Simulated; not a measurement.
# Zn2O3: what a guessed cell relaxes into, part 2 of 3

Aim: relax a trial structure of Zn2O3 and see where it ends.

DFT PBE, scalar-relativistic, plane waves, PAW.

## (4) Rough relaxation on the coarse mesh

The input, input.yaml:

```yaml
crystal:
  lattice:
    - [3.82890658, 0.0, 0.0]
    - [0.0, 3.82890658, 0.0]
    - [0.0, 0.0, 4.12001085]
  atoms:
    - { symbol: Zn, position: [0.0, 0.0, 0.25970253] }
    - { symbol: Zn, position: [0.0, 0.0, 0.74029747] }
    - { symbol: O, position: [0.5, 0.5, 0.5] }
    - { symbol: O, position: [0.0, 0.5, 0.5] }
    - { symbol: O, position: [0.5, 0.0, 0.5] }
basis:
  ecutwfc: 420
kpoints:
  mp_grid: { grid: [4, 4, 4] }
hamiltonian:
  xc: pbe
scf:
  occupations: { method: gaussian, width: 0.1 }
  lower_state_search: "off"
output:
  forces: true
  stress: true
  eigenvalues: true
relax:
  adjacent_minimum: "off"
  f_tol: 0.04
  max_steps: 70
  cell: { stress_tol: 0.4 }
```

Launch:

```sh
$ dft run input.yaml --threads 1 --pin off --max-ram 2560MiB --backend cpu --events-out ev --progress --plain --runs-dir out
```

Output:

```text
Warning: RAYON_NUM_THREADS=1 ignored (pool sized by the plan → 1); use --threads N
Engine: dft, aarch64-unknown-linux-gnu
Pseudopotentials: kind: paw
Pseudopotential: Zn, paw, valence charge 12, recommended cutoff 420 eV (normal), Zn.paw
Pseudopotential: O, paw, valence charge 6, recommended cutoff 420 eV (normal), O.paw
Functional definition: PBE
  parameter kappa = 0.804
  parameter beta = 0.06672455060314922
  exchange = pbe_x(kappa = kappa, mu = beta*pi^2/3)
  correlation = pbe_c(beta = beta)
Crystal: 5 atoms, lattice volume = 60.402 Å³
Basis set: ecut = 420 eV, 1189 PW (Γ), exchange–correlation on 54×54×60 points (8 copies of the dense FFT grid, shifted against one another)
Bands: 26, of which v1, the nominal top of the filled ones, is band 21 counted from 1 (20 counted from 0)
Symmetry: 16 space group operations
Space group: P4/mmm (ITA 123), of the structure as read, at distance tolerance 3.9e-5 Å
k-points: 18 of 64
Non-local potential: Zn, projectors of the file, l = 0: 2, l = 1: 2, l = 2: 3, l = 3: 1
Non-local potential: O, projectors of the file, l = 0: 2, l = 1: 2, l = 2: 1
PAW form: soft (Blöchl's): semilocal exchange-correlation on the pseudo side does not see the compensation charge
PAW one-centre angular grid: Zn, 590 points (default); XC on 64 Gauss nodes
PAW one-centre angular grid: O, 110 points (default); XC on 64 Gauss nodes
Initial density: superposition of atomic densities (neutral atoms: chi_scale 0, normalization atom), corrected by the library's trained network
Initial wavefunctions: pseudopotential atomic-orbital guess
Functional: x = pbe(κ = 0.804, μ = 0.2195149727645171), c = pbe(β = 0.06672455060314922)
SCF iter   1: F=—  HF=-8330.416131 eV  |F-HF|=—  |Δ(HF+E_count)|=         —  Δρ=1.24e-2  dr2=1.11e-1  ethr=1.77e-3  ⟨swp⟩=5.2  Hψ=2171  notcnv=0
preconditioner: auto → LDOS  [metal: Δε(μ)=0.083 eV  Ē_g=11.211 eV  σ=0.100 eV  W_gap=0.41  n_scr=18 (ndim 8)  ℏωp=31.0 eV  f_vac=0.140  D(μ)=3.67/eV (n_scr^D=32)  β→1.0]
SCF iter   2: F=—  HF=-8330.396185 eV  |F-HF|=—  |Δ(HF+E_count)|=   1.99e-2  Δρ=5.59e-3  dr2=1.15e-2  ethr=2.64e-4  ⟨swp⟩=2.7  Hψ=928  notcnv=0  defer=12
SCF iter   3: F=—  HF=-8330.398391 eV  |F-HF|=—  |Δ(HF+E_count)|=   2.21e-3  Δρ=4.07e-3  dr2=1.10e-2  ethr=2.74e-5  ⟨swp⟩=2.1  Hψ=892  notcnv=0  defer=12
SCF iter   4: F=—  HF=-8330.396636 eV  |F-HF|=—  |Δ(HF+E_count)|=   1.76e-3  Δρ=1.06e-3  dr2=5.17e-4  ethr=2.62e-5  ⟨swp⟩=2.4  Hψ=765  notcnv=0  defer=12
SCF iter   5: F=—  HF=-8330.396718 eV  |F-HF|=—  |Δ(HF+E_count)|=   8.15e-5  Δρ=8.89e-4  dr2=2.89e-4  ethr=1.23e-6  ⟨swp⟩=2.0  Hψ=745  notcnv=0  defer=12
SCF iter   6: F=—  HF=-8330.396721 eV  |F-HF|=—  |Δ(HF+E_count)|=   3.11e-6  Δρ=4.97e-4  dr2=1.00e-4  ethr=6.89e-7  ⟨swp⟩=2.0  Hψ=681  notcnv=0  defer=12
SCF iter   7: F=—  HF=-8330.396737 eV  |F-HF|=—  |Δ(HF+E_count)|=   1.61e-5  Δρ=2.07e-4  dr2=2.30e-5  ethr=2.39e-7  ⟨swp⟩=2.2  Hψ=614  notcnv=0  defer=12
SCF iter   8: F=—  HF=-8330.396686 eV  |F-HF|=—  |Δ(HF+E_count)|=   5.07e-5  Δρ=7.21e-5  dr2=2.01e-6  ethr=5.46e-8  ⟨swp⟩=2.7  Hψ=789  notcnv=0  defer=12
SCF iter   9: F=—  HF=-8330.396687 eV  |F-HF|=—  |Δ(HF+E_count)|=   8.26e-7  Δρ=1.98e-5  dr2=1.64e-7  ethr=4.78e-9  ⟨swp⟩=2.3  Hψ=677  notcnv=0  defer=12
SCF iter  10: F=-8330.396687 eV  HF=-8330.396687 eV  |F-HF|=5.28e-9  |Δ(HF+E_count)|=   1.03e-7  Δρ=5.42e-6  dr2=1.16e-8  ethr=2.38e-10  ⟨swp⟩=7.0  Hψ=1961  notcnv=0
SCF 1 converged in 10 iterations: F = -8330.396687 eV  dr2 = 1.16e-8
relax step   1: F+E_penalty+E_count = -8330.39668694 eV  Δ(F+E_penalty+E_count) = +0.000e0 eV  max|allowed force component| = 3.632e0 eV/Å  Δτ_max = 0.0000 Å  P = +17.096 GPa  Ω = 60.402 Å³  (10 SCF iters, dr2 threshold 1.00e-7 eV, accepted)
Crystal: 5 atoms, lattice volume = 62.679 Å³
Basis set: ecut = 420 eV, 1223 PW (Γ), exchange–correlation on 54×54×60 points (8 copies of the dense FFT grid, shifted against one another)
Initial density: handed on by an earlier stage of this run
Initial wavefunctions: those handed on with the density
iter 1 solved again at ethr=1.11e-4 eV; its pass at ethr=3.10e-3 eV (dr2=4.67e-2 eV) is discarded
SCF iter   1: F=—  HF=-8331.246436 eV  |F-HF|=—  |Δ(HF+E_count)|=         —  Δρ=9.99e-3  dr2=4.73e-2  ethr=1.11e-4  ⟨swp⟩=1.9  Hψ=2616  notcnv=0
preconditioner: auto → LDOS  [metal: Δε(μ)=0.055 eV  Ē_g=10.947 eV  σ=0.100 eV  W_gap=0.29  n_scr=18 (ndim 8)  ℏωp=30.4 eV  f_vac=0.144  D(μ)=3.55/eV (n_scr^D=28)  β→1.0]
SCF iter   2: F=—  HF=-8331.241021 eV  |F-HF|=—  |Δ(HF+E_count)|=   5.42e-3  Δρ=7.99e-3  dr2=3.93e-2  ethr=1.11e-4  ⟨swp⟩=2.3  Hψ=925  notcnv=0
SCF iter   3: F=—  HF=-8331.229877 eV  |F-HF|=—  |Δ(HF+E_count)|=   1.11e-2  Δρ=1.65e-3  dr2=1.25e-3  ethr=9.36e-5  ⟨swp⟩=2.0  Hψ=991  notcnv=0  defer=7
SCF iter   4: F=—  HF=-8331.229590 eV  |F-HF|=—  |Δ(HF+E_count)|=   2.86e-4  Δρ=1.08e-3  dr2=7.91e-4  ethr=2.99e-6  ⟨swp⟩=2.0  Hψ=765  notcnv=0  defer=10
SCF iter   5: F=—  HF=-8331.229523 eV  |F-HF|=—  |Δ(HF+E_count)|=   6.72e-5  Δρ=6.47e-4  dr2=2.92e-4  ethr=1.88e-6  ⟨swp⟩=1.9  Hψ=731  notcnv=0  defer=10
SCF iter   6: F=—  HF=-8331.229481 eV  |F-HF|=—  |Δ(HF+E_count)|=   4.22e-5  Δρ=2.39e-4  dr2=4.24e-5  ethr=6.95e-7  ⟨swp⟩=2.6  Hψ=749  notcnv=0  defer=10
SCF iter   7: F=—  HF=-8331.229481 eV  |F-HF|=—  |Δ(HF+E_count)|=   3.77e-7  Δρ=9.78e-5  dr2=5.15e-6  ethr=1.01e-7  ⟨swp⟩=2.5  Hψ=714  notcnv=0  defer=10
SCF iter   8: F=—  HF=-8331.229481 eV  |F-HF|=—  |Δ(HF+E_count)|=   1.33e-7  Δρ=3.76e-5  dr2=6.34e-7  ethr=1.23e-8  ⟨swp⟩=2.5  Hψ=702  notcnv=0  defer=10
SCF iter   9: F=-8331.229481 eV  HF=-8331.229481 eV  |F-HF|=9.48e-9  |Δ(HF+E_count)|=   7.12e-8  Δρ=8.82e-6  dr2=2.76e-8  ethr=1.19e-9  ⟨swp⟩=7.2  Hψ=2012  notcnv=0
SCF 2 converged in 9 iterations: F = -8331.229481 eV  dr2 = 2.76e-8
relax step   2: F+E_penalty+E_count = -8331.22948083 eV  Δ(F+E_penalty+E_count) = -8.328e-1 eV  max|allowed force component| = 1.218e0 eV/Å  Δτ_max = 0.0284 Å  P = +9.362 GPa  Ω = 62.679 Å³  energy of the carried Pulay correction = -9.109e-3 eV  (9 SCF iters, dr2 threshold 5.00e-7 eV, accepted)
Crystal: 5 atoms, lattice volume = 65.039 Å³
Basis set: ecut = 420 eV, 1263 PW (Γ), exchange–correlation on 54×54×60 points (8 copies of the dense FFT grid, shifted against one another)
iter 1 solved again at ethr=8.33e-5 eV; its pass at ethr=3.10e-3 eV (dr2=3.50e-2 eV) is discarded
SCF iter   1: F=—  HF=-8331.615733 eV  |F-HF|=—  |Δ(HF+E_count)|=         —  Δρ=7.46e-3  dr2=3.60e-2  ethr=8.33e-5  ⟨swp⟩=1.1  Hψ=2801  notcnv=0
preconditioner: auto → LDOS  [metal: Δε(μ)=0.014 eV  Ē_g=10.819 eV  σ=0.100 eV  W_gap=0.08  n_scr=18 (ndim 8)  ℏωp=29.8 eV  f_vac=0.149  D(μ)=4.87/eV (n_scr^D=56)  β→1.0]
SCF iter   2: F=—  HF=-8331.611588 eV  |F-HF|=—  |Δ(HF+E_count)|=   4.14e-3  Δρ=4.16e-3  dr2=1.11e-2  ethr=8.33e-5  ⟨swp⟩=2.1  Hψ=892  notcnv=0
SCF iter   3: F=—  HF=-8331.609323 eV  |F-HF|=—  |Δ(HF+E_count)|=   2.27e-3  Δρ=1.76e-3  dr2=2.27e-3  ethr=2.64e-5  ⟨swp⟩=2.0  Hψ=912  notcnv=0  defer=1
SCF iter   4: F=—  HF=-8331.609031 eV  |F-HF|=—  |Δ(HF+E_count)|=   2.92e-4  Δρ=1.12e-3  dr2=6.61e-4  ethr=5.40e-6  ⟨swp⟩=2.1  Hψ=730  notcnv=0  defer=2
SCF iter   5: F=—  HF=-8331.608992 eV  |F-HF|=—  |Δ(HF+E_count)|=   3.89e-5  Δρ=6.18e-4  dr2=2.58e-4  ethr=1.57e-6  ⟨swp⟩=2.0  Hψ=685  notcnv=0  defer=1
SCF iter   6: F=—  HF=-8331.609019 eV  |F-HF|=—  |Δ(HF+E_count)|=   2.75e-5  Δρ=2.64e-4  dr2=3.06e-5  ethr=6.15e-7  ⟨swp⟩=2.6  Hψ=740  notcnv=0  defer=1
SCF iter   7: F=—  HF=-8331.609023 eV  |F-HF|=—  |Δ(HF+E_count)|=   3.82e-6  Δρ=1.06e-4  dr2=3.96e-6  ethr=7.30e-8  ⟨swp⟩=1.6  Hψ=519  notcnv=0  defer=1
SCF iter   8: F=-8331.609026 eV  HF=-8331.609025 eV  |F-HF|=4.52e-7  |Δ(HF+E_count)|=   2.15e-6  Δρ=3.22e-5  dr2=2.87e-7  ethr=1.19e-9  ⟨swp⟩=6.1  Hψ=2513  notcnv=0
SCF 3 converged in 8 iterations: F = -8331.609026 eV  dr2 = 2.87e-7
relax step   3: F+E_penalty+E_count = -8331.60902585 eV  Δ(F+E_penalty+E_count) = -3.795e-1 eV  max|allowed force component| = 4.905e-1 eV/Å  Δτ_max = 0.0123 Å  P = +3.758 GPa  Ω = 65.039 Å³  energy of the carried Pulay correction = -1.820e-2 eV  (8 SCF iters, dr2 threshold 5.00e-7 eV, accepted)
[... 13 lines left out ...]
relax step   4: F+E_penalty+E_count = -8331.71692196 eV  Δ(F+E_penalty+E_count) = -1.079e-1 eV  max|allowed force component| = 1.188e-1 eV/Å  Δτ_max = 0.0096 Å  P = +0.538 GPa  Ω = 66.563 Å³  energy of the carried Pulay correction = -2.390e-2 eV  (8 SCF iters, dr2 threshold 5.00e-7 eV, accepted)
[... 11 lines left out ...]
relax step   5: F+E_penalty+E_count = -8331.72068522 eV  Δ(F+E_penalty+E_count) = -3.763e-3 eV  max|allowed force component| = 2.844e-2 eV/Å  Δτ_max = 0.0031 Å  P = +0.010 GPa  Ω = 66.800 Å³  energy of the carried Pulay correction = -2.477e-2 eV  (6 SCF iters, dr2 threshold 5.00e-7 eV, accepted)
[... 14 lines left out ...]
relax step   6: F+E_penalty+E_count = -8331.85405388 eV  Δ(F+E_penalty+E_count) = -1.334e-1 eV  max|allowed force component| = 5.712e-3 eV/Å  Δτ_max = 0.0000 Å  P = +2.289 GPa  Ω = 66.800 Å³  stress off target by 5.64e0 GPa  SCF on the basis re-selected at this cell (its energy is not comparable with the rows above)  (9 SCF iters)
[... 14 lines left out ...]
relax step   7: F+E_penalty+E_count = -8331.87736938 eV  Δ(F+E_penalty+E_count) = -2.332e-2 eV  max|allowed force component| = 6.855e-2 eV/Å  Δτ_max = 0.0048 Å  P = +0.307 GPa  Ω = 68.418 Å³  energy of the carried Pulay correction = -7.145e-3 eV  (8 SCF iters, dr2 threshold 5.00e-7 eV, accepted)
[... 11 lines left out ...]
relax step   8: F+E_penalty+E_count = -8331.87804217 eV  Δ(F+E_penalty+E_count) = -6.728e-4 eV  max|allowed force component| = 2.576e-2 eV/Å  Δτ_max = 0.0034 Å  P = +0.028 GPa  Ω = 68.676 Å³  energy of the carried Pulay correction = -8.649e-3 eV  (6 SCF iters, dr2 threshold 5.00e-7 eV, accepted)
Basis set: ecut = 420 eV, 1353 PW (Γ), exchange–correlation on 54×54×72 points (8 copies of the dense FFT grid, shifted against one another)
iter 1 solved again at ethr=5.70e-7 eV; its pass at ethr=3.10e-3 eV (dr2=2.39e-4 eV) is discarded
SCF iter   1: F=—  HF=-8331.885425 eV  |F-HF|=—  |Δ(HF+E_count)|=         —  Δρ=5.25e-4  dr2=2.02e-5  ethr=5.70e-7  ⟨swp⟩=2.9  Hψ=3120  notcnv=0
preconditioner: auto → LDOS  [metal: Δε(μ)=0.084 eV  Ē_g=10.592 eV  σ=0.100 eV  W_gap=0.43  n_scr=18 (ndim 8)  ℏωp=29.0 eV  f_vac=0.153  D(μ)=5.10/eV (n_scr^D=56)  β→1.0]
SCF iter   2: F=—  HF=-8331.888269 eV  |F-HF|=—  |Δ(HF+E_count)|=   2.84e-3  Δρ=1.47e-4  dr2=1.08e-5  ethr=4.82e-8  ⟨swp⟩=2.0  Hψ=853  notcnv=0
SCF iter   3: F=—  HF=-8331.888262 eV  |F-HF|=—  |Δ(HF+E_count)|=   7.81e-6  Δρ=7.08e-5  dr2=2.07e-6  ethr=2.56e-8  ⟨swp⟩=2.0  Hψ=793  notcnv=0
SCF iter   4: F=—  HF=-8331.888262 eV  |F-HF|=—  |Δ(HF+E_count)|=   6.75e-7  Δρ=3.80e-5  dr2=8.91e-7  ethr=4.94e-9  ⟨swp⟩=2.0  Hψ=784  notcnv=0
SCF iter   5: F=—  HF=-8331.888265 eV  |F-HF|=—  |Δ(HF+E_count)|=   2.25e-6  Δρ=1.90e-5  dr2=2.62e-7  ethr=2.12e-9  ⟨swp⟩=1.0  Hψ=468  notcnv=0
SCF iter   6: F=—  HF=-8331.888265 eV  |F-HF|=—  |Δ(HF+E_count)|=   2.10e-7  Δρ=6.49e-6  dr2=2.98e-8  ethr=6.24e-10  ⟨swp⟩=2.1  Hψ=771  notcnv=0
SCF iter   7: F=—  HF=-8331.888265 eV  |F-HF|=—  |Δ(HF+E_count)|=   8.46e-9  Δρ=3.37e-6  dr2=6.14e-9  ethr=7.10e-11  ⟨swp⟩=2.4  Hψ=653  notcnv=0
SCF iter   8: F=-8331.888265 eV  HF=-8331.888265 eV  |F-HF|=2.80e-10  |Δ(HF+E_count)|=   2.77e-9  Δρ=1.08e-6  dr2=2.18e-10  ethr=7.62e-12  ⟨swp⟩=4.2  Hψ=1627  notcnv=0
SCF 9 converged in 8 iterations: F = -8331.888265 eV  dr2 = 2.18e-10
relax step   9: F+E_penalty+E_count = -8331.88826478 eV  Δ(F+E_penalty+E_count) = -1.022e-2 eV  max|allowed force component| = 2.898e-2 eV/Å  Δτ_max = 0.0000 Å  P = +0.086 GPa  Ω = 68.676 Å³  stress off target by 1.96e-1 GPa  SCF on the basis re-selected at this cell (its energy is not comparable with the rows above)  (8 SCF iters)
basis re-selected at this cell: Δ(F+E_penalty+E_count) = -1.022e-2 eV, ΔP = +0.058 GPa vs the last step (what re-selecting the basis moved, of the pressure what is left beyond the Pulay correction that the steps carried, after the strain that the cell walked since its last selection, with what the two solves' SCF thresholds leave and, on support functions, any second-order correction that the steps lacked; it is no measure of the basis error at this ecutwfc). The dense FFT grid was sized anew with the basis: this SCF ran on 27×27×36 points, the steps before it on 27×27×32, so part of this shift can come from that change (see relax.cell in the input reference). This SCF's stress stands 1.96e-1 GPa from its target on what of the cell is left free (relax.cell.stress_tol is 4.00e-1 GPa) and its largest allowed force component is 2.90e-2 eV/Å (relax.f_tol is 4.00e-2 eV/Å): within both
SCF converged after 8 iterations
Free energy (F): -8331.888265 eV
Harris-Foulkes:  -8331.888265 eV  (|F-HF|=2.80e-10)
Internal energy: -8331.862800 eV  (E = F + TS)
E sigma→0 (E₀):  -8331.875532 eV
Entropy (-TS):   -0.025465 eV (-5.093 meV/atom)
Fermi energy:    4.823976 eV
--- Per-component energies (eV) ---
  E_band       = -57.591113
  E_kinetic    = 773.156332
  E_local      = -5139.687233  (includes V_loc(G=0)·N_el)
  E_nonlocal   = 1377.048393
  E_hartree    = 2106.638295
  E_xc         = -490.185803
  E_vxc        = -378.952644  (∫ρ·V_xc dr)
  E_paw        = -4129.254730  (= ΣΔE_a)
  E_vpaw       = -902.438778  (= ΣTr[D̂ρ^β])
  E_aug_tail   = 0.005931  (compensation charges beyond the density's cutoff)
  E_ewald      = -2829.583984
  E_smearing   = -0.025465  (= −TS)
  E_closure    = -0.000000  (closes the sum)
  Σ components = -8331.888265   (vs F -8331.888265, Δ=0.00e0)
--- Forces (eV/Å), atoms counted from 1 ---
  atom   1  Zn    -0.00000000     0.00000000     0.02898051
  atom   2  Zn     0.00000000     0.00000000    -0.02898051
  atom   3  O     -0.00000000     0.00000000     0.00000000
  atom   4  O     -0.00000000    -0.00000000     0.00000000
  atom   5  O      0.00000000     0.00000000     0.00000000
  max |Σ_I F_I| component: 6.94e-18 eV/Å
--- Stress (GPa, compression-positive) ---
        0.030591       0.000000      -0.000000
        0.000000       0.030591       0.000000
       -0.000000       0.000000       0.196456
  P = ⅓ Tr σ = 0.0859 GPa (0.859 kbar)
--- Band table (eV; the first three rows and the last of 18) ---
  k-point 0: bands = ["-15.2319", "-11.7687", "-9.1422", "-2.3444", "-2.3444", "-1.7909", "-1.1169", "-1.0162", "-0.7323", "-0.7323", "-0.6963", "-0.5629", "-0.5626", "-0.3877", "-0.3877", "0.8893", "2.2719", "2.9779", "2.9779", "3.6350", "4.9156", "9.0036", "9.0598", "9.0598", "11.6447", "13.4015"]
  k-point 1: bands = ["-15.2276", "-11.7672", "-9.1386", "-2.3078", "-2.3078", "-1.5635", "-1.2326", "-1.0705", "-0.7672", "-0.7672", "-0.6768", "-0.5822", "-0.5161", "-0.4312", "-0.4312", "0.1219", "3.0669", "3.0669", "3.3131", "3.6261", "4.9695", "7.7308", "9.0638", "9.0638", "12.4977", "12.4977"]
  k-point 2: bands = ["-15.2233", "-11.7657", "-9.1349", "-2.2687", "-2.2687", "-1.4154", "-1.1171", "-0.9820", "-0.8130", "-0.8130", "-0.6685", "-0.6323", "-0.6269", "-0.4773", "-0.4647", "-0.4647", "3.1549", "3.1549", "3.6158", "4.1563", "5.5092", "6.2253", "9.0678", "9.0678", "11.9590", "11.9590"]
  k-point 17: bands = ["-12.7202", "-12.7202", "-12.5799", "-2.1573", "-1.0030", "-0.9083", "-0.9083", "-0.8665", "-0.7610", "-0.7126", "-0.6136", "-0.5853", "-0.5853", "-0.5469", "1.8929", "1.8929", "3.1551", "3.9163", "4.0436", "4.1034", "4.1034", "4.2519", "4.3263", "10.7429", "10.7429", "11.4905"]
--- Relaxed structure (7 steps of the walk, 7 accepted, 2 SCFs on fresh bases) ---
  F+E_penalty+E_count = -8331.88826478 eV   max|allowed force component| = 2.898e-2 eV/Å   (the final SCF, on the basis selected at the relaxed cell)
  cell:  # Å, volume = 68.6759 Å³
    - [3.7602288145750076, 3.744232712370401e-34, 3.664945118135232e-33]
    - [6.563419695802234e-34, 3.7602288145750076, 1.1746612430965964e-34]
    - [3.943583906076243e-33, 1.2639684373371327e-34, 4.857087035136954]
  atoms:
    - { symbol: Zn, position: [7.0358451032517665e-34, -4.3354050765511274e-35, 0.2470885275191671] }
    - { symbol: Zn, position: [4.960977926382427e-34, -4.6497784335636723e-35, 0.7529114724808327] }
    - { symbol: O, position: [0.5, 0.5, 0.49999999999999994] }
    - { symbol: O, position: [-9.569694404730795e-35, 0.5, 0.49999999999999994] }
    - { symbol: O, position: [0.5, 1.1024680663733688e-34, 0.49999999999999994] }
```

It took 21 s on 1 thread of Arm Neoverse V1, shared host; peak memory 0.34 GiB.

The steps of the relaxation:

```
step  E - E(step 1) (eV/cell)  largest force component (eV/Å)  pressure (GPa)  volume (Å³)
   1                   0.0000                          3.6317           17.10        60.40
   2                  -0.8328                          1.2182            9.36        62.68
   3                  -1.2123                          0.4905            3.76        65.04
   4                  -1.3202                          0.1188            0.54        66.56
   5                  -1.3240                          0.0284            0.01        66.80
   6                  -1.4574                          0.0057            2.29        66.80
   7                  -1.4807                          0.0685            0.31        68.42
   8                  -1.4814                          0.0258            0.03        68.68
   9                  -1.4916                          0.0290            0.09        68.68
```

Step 1 is the start. Steps 6, 9 each repeat the geometry before them on a plane-wave basis chosen anew, so the energy can jump there without any move.

|  | before | after | change |
| --- | --- | --- | --- |
| a (Å) | 3.829 | 3.760 | -1.8 % |
| b (Å) | 3.829 | 3.760 | -1.8 % |
| c (Å) | 4.120 | 4.857 | +17.9 % |
| volume (Å³/atom) | 12.08 | 13.74 | +13.7 % |
| shortest distance (Å) | 1.914 | 1.880 | -1.8 % |
| space group (0.01 Å) | P4/mmm | P4/mmm | same |

Forces and stress were held to the start's 16 operations: a distortion of lower symmetry was not tested.

## (5) Spin check on a coarse mesh

The input, input.yaml:

```yaml
crystal:
  lattice:
    - [3.7602288146, 0.0, 0.0]
    - [0.0, 3.7602288146, 0.0]
    - [0.0, 0.0, 4.8570870351]
  atoms:
    - { symbol: Zn, position: [0.0, 0.0, 0.2470885275] }
    - { symbol: Zn, position: [0.0, 0.0, 0.7529114725] }
    - { symbol: O, position: [0.5, 0.5, 0.5], spin: 1.0 }
    - { symbol: O, position: [0.0, 0.5, 0.5], spin: 1.0 }
    - { symbol: O, position: [0.5, 0.0, 0.5], spin: 1.0 }
basis:
  ecutwfc: 420
kpoints:
  mp_grid: { grid: [4, 4, 4] }
hamiltonian:
  xc: pbe
scf:
  occupations: { method: gaussian, width: 0.1 }
  lower_state_search: "off"
output:
  forces: true
  stress: true
  eigenvalues: true
  populations: true
magnetization:
  spin_polarized: true
```

Launch:

```sh
$ dft run input.yaml --threads 1 --pin off --max-ram 2560MiB --backend cpu --events-out ev --progress --plain --runs-dir out
```

Output, shortened:

```text
[...]
SCF converged after 21 iterations
Magnetization: 0.6111 μB (21.3055 up, 20.6945 down)
Absolute magnetization: 0.6248 μB (∫|ρ↑−ρ↓|, with the PAW one-centre terms)
Spin contamination: 0.0016 ħ² per cell (⟨S²⟩ above its minimum at these occupations)
[...]
        0.000000       0.026627       0.000000
        0.000000       0.000000       0.440739
  P = ⅓ Tr σ = 0.1647 GPa (1.647 kbar)
--- Band table (eV; the first three rows and the last of 36) ---
[... band rows left out ...]
[...]
--- Löwdin populations: 5 sites ---
  site symbol       q [e]    m [muB]
     0     Zn     10.9691     0.0810
     1     Zn     10.9691     0.0810
     2      O      6.2338     0.1996
     3      O      6.7277     0.1077
     4      O      6.7277     0.1077
  spilling = 0.008870 (of n_electrons = 42.000000)
```

Run time: 9.8 s. Hardware: 1 thread of Arm Neoverse V1, shared host; peak memory 0.34 GiB.

Per atom:

```csv
atom,moment in the atom's sphere (μB),Löwdin electrons
Zn1,0.03,10.97
Zn2,0.03,10.97
O3,0.17,6.23
O4,0.09,6.73
O5,0.09,6.73
```

The Löwdin counts miss 0.37 of the 42 electrons, which the atomic orbitals do not span, so they are no charges.

The same cell is solved with trial moments on O. The largest site moment that stays is 0.17 μB and the cell's total 0.61 μB. The workflow keeps spin only above 0.25 μB on a site, so the next run goes without spin, although a moment survived, so a magnetic state may lie a little lower.

(Part 2 of 3 ends here.)
